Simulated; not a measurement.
# C3H7AsSi: vertical spin-state energies, by script

Which spin state of C3H7AsSi lies lowest at this geometry? Aim: vertical spin-state energies, for C3H7AsSi, run from a script. SMILES: CC#C[SiH2][AsH2].

All numbers are computed with an electronic-structure code, driven from Python. Level of theory: CAM-B3LYP/def2-SVPD.

## (1) Starting point

Bond lengths: C1–C2 1.463 Å, C2–C3 1.205 Å, C3–Si4 1.815 Å, Si4–As5 2.320 Å, C1–H6 1.109 Å, C1–H7 1.109 Å, C1–H8 1.109 Å, Si4–H9 1.470 Å, Si4–H10 1.470 Å, As5–H11 1.564 Å, As5–H12 1.564 Å. Angles (14 of 17 angles, heavy atoms first): C1–C2–C3 180.0°, C2–C3–Si4 179.9°, C3–Si4–As5 109.3°, C2–C1–H6 109.5°, C2–C1–H7 109.5°, C2–C1–H8 109.5°, C3–Si4–H9 109.5°, C3–Si4–H10 109.4°, As5–Si4–H9 109.5°, As5–Si4–H10 109.4°, Si4–As5–H11 92.0°, Si4–As5–H12 91.9°, H6–C1–H7 109.5°, H6–C1–H8 109.5°.

No structure file is read: the coordinates are typed or built in the script.

## (2) The code

File run_spin.py:

```python
"""Vertical spin-state energies of C3H7AsSi."""

from dataclasses import dataclass

import dft as az


@dataclass(frozen=True)
class Settings:
    basis_set: str = "def2-SVPD"
    functional: str = "CAM-B3LYP"


opts = Settings()

GEOMETRY = """
C     2.78040    0.67130    0.38310
C     1.42520    0.13090    0.27670
C     0.30870   -0.31390    0.18890
Si   -1.37350   -0.98200    0.05510
As   -2.55870    0.23530   -1.52490
H     2.96030    1.38480   -0.44720
H     2.89400    1.19710    1.35340
H     3.51510   -0.15790    0.32360
H    -1.31070   -2.39200   -0.35670
H    -2.04640   -0.87830    1.35830
H    -3.92080   -0.36210   -1.04230
H    -2.67340    1.46660   -0.56790
"""


def main() -> None:
    geometry = az.Crystal.molecule()
    for line in GEOMETRY.strip().splitlines():
        symbol, *xyz = line.split()
        geometry = geometry.atom(symbol, [float(v) for v in xyz])

    base = geometry.calculation().basis(gaussian=opts.basis_set).functional(opts.functional)
    found = {}
    for unpaired in [0, 2, 4]:
        rep = base.spin("collinear", total=unpaired).run(threads=1, backend="cpu").report
        s = unpaired / 2
        found[unpaired] = rep["free_energy_ev"]
        print(f"2S+1 = {unpaired + 1}: E = {found[unpaired]:.5f} eV, <S^2> = {abs(rep['mean_field']['state']['spin_squared']):.3f} (pure state {s * (s + 1):.2f})")
    lowest = min(found, key=found.get)
    for unpaired, e in found.items():
        print(f"multiplicity {unpaired + 1}: {96.485332 * (e - found[lowest]):.1f} kJ/mol above the lowest")


if __name__ == "__main__":
    main()
```

## (3) What the engine is handed

The engine receives this input (first run):

```yaml
crystal:
  periodic: [false, false, false]
  atoms:
    - { symbol: C, position_ang: [2.7804, 0.6713, 0.3831] }
    - { symbol: C, position_ang: [1.4252, 0.1309, 0.2767] }
    - { symbol: C, position_ang: [0.3087, -0.3139, 0.1889] }
    - { symbol: Si, position_ang: [-1.3735, -0.982, 0.0551] }
    - { symbol: As, position_ang: [-2.5587, 0.2353, -1.5249] }
    - { symbol: H, position_ang: [2.9603, 1.3848, -0.4472] }
    - { symbol: H, position_ang: [2.894, 1.1971, 1.3534] }
    - { symbol: H, position_ang: [3.5151, -0.1579, 0.3236] }
    - { symbol: H, position_ang: [-1.3107, -2.392, -0.3567] }
    - { symbol: H, position_ang: [-2.0464, -0.8783, 1.3583] }
    - { symbol: H, position_ang: [-3.9208, -0.3621, -1.0423] }
    - { symbol: H, position_ang: [-2.6734, 1.4666, -0.5679] }
basis:
  gaussian:
    orbitals: def2-SVPD
hamiltonian:
  xc: cam_b3lyp
magnetization:
  spin_polarized: true
  initial_magnetization: 0.0
```

## (4) Running it

Launch:

```bash
> python run_spin.py
```

The program printed:

```text
2S+1 = 1: E = -71932.00630 eV, <S^2> = 0.000 (pure state 0.00)
2S+1 = 3: E = -71926.79027 eV, <S^2> = 2.008 (pure state 2.00)
2S+1 = 5: E = -71921.52636 eV, <S^2> = 6.018 (pure state 6.00)
multiplicity 1: 0.0 kJ/mol above the lowest
multiplicity 3: 503.3 kJ/mol above the lowest
multiplicity 5: 1011.2 kJ/mol above the lowest
```

Wall time 2 min (1 thread of Arm Neoverse V2, shared host); peak memory 1.3 GiB.

## (5) Inputs of later runs

The engine's inputs for the other runs:

Run 2, against run 1:

```diff
@@ -23 +23 @@
-  initial_magnetization: 0.0
+  initial_magnetization: 2.0
```

Run 3, against run 1:

```diff
@@ -23 +23 @@
-  initial_magnetization: 0.0
+  initial_magnetization: 4.0
```

## (6) Run by run

One row for each of the 3 runs:

```
run  2S+1  energy from run 1 (eV)  <S²>  SCF cycles  CPU time (s)
  1     1                  0.0000  0.00          17            19
  2     3                  5.2160  2.01          43            77
  3     5                 10.4799  6.02          25            21
```

## (7) Results

| quantity | value |
| --- | --- |
| runs compared | 3 |
| lowest | run 1 (2S+1 = 1) |
| next above it by | 5.216 eV |

What this shows: In order: multiplicity 1 (+0.00 eV), multiplicity 3 (+5.22 eV) and multiplicity 5 (+10.48 eV), all at the one geometry. The geometry is a force-field or estimated start, not a minimum of this method, and the basis set is short of its limit. All parts are taken at fixed geometry, without zero-point energy.
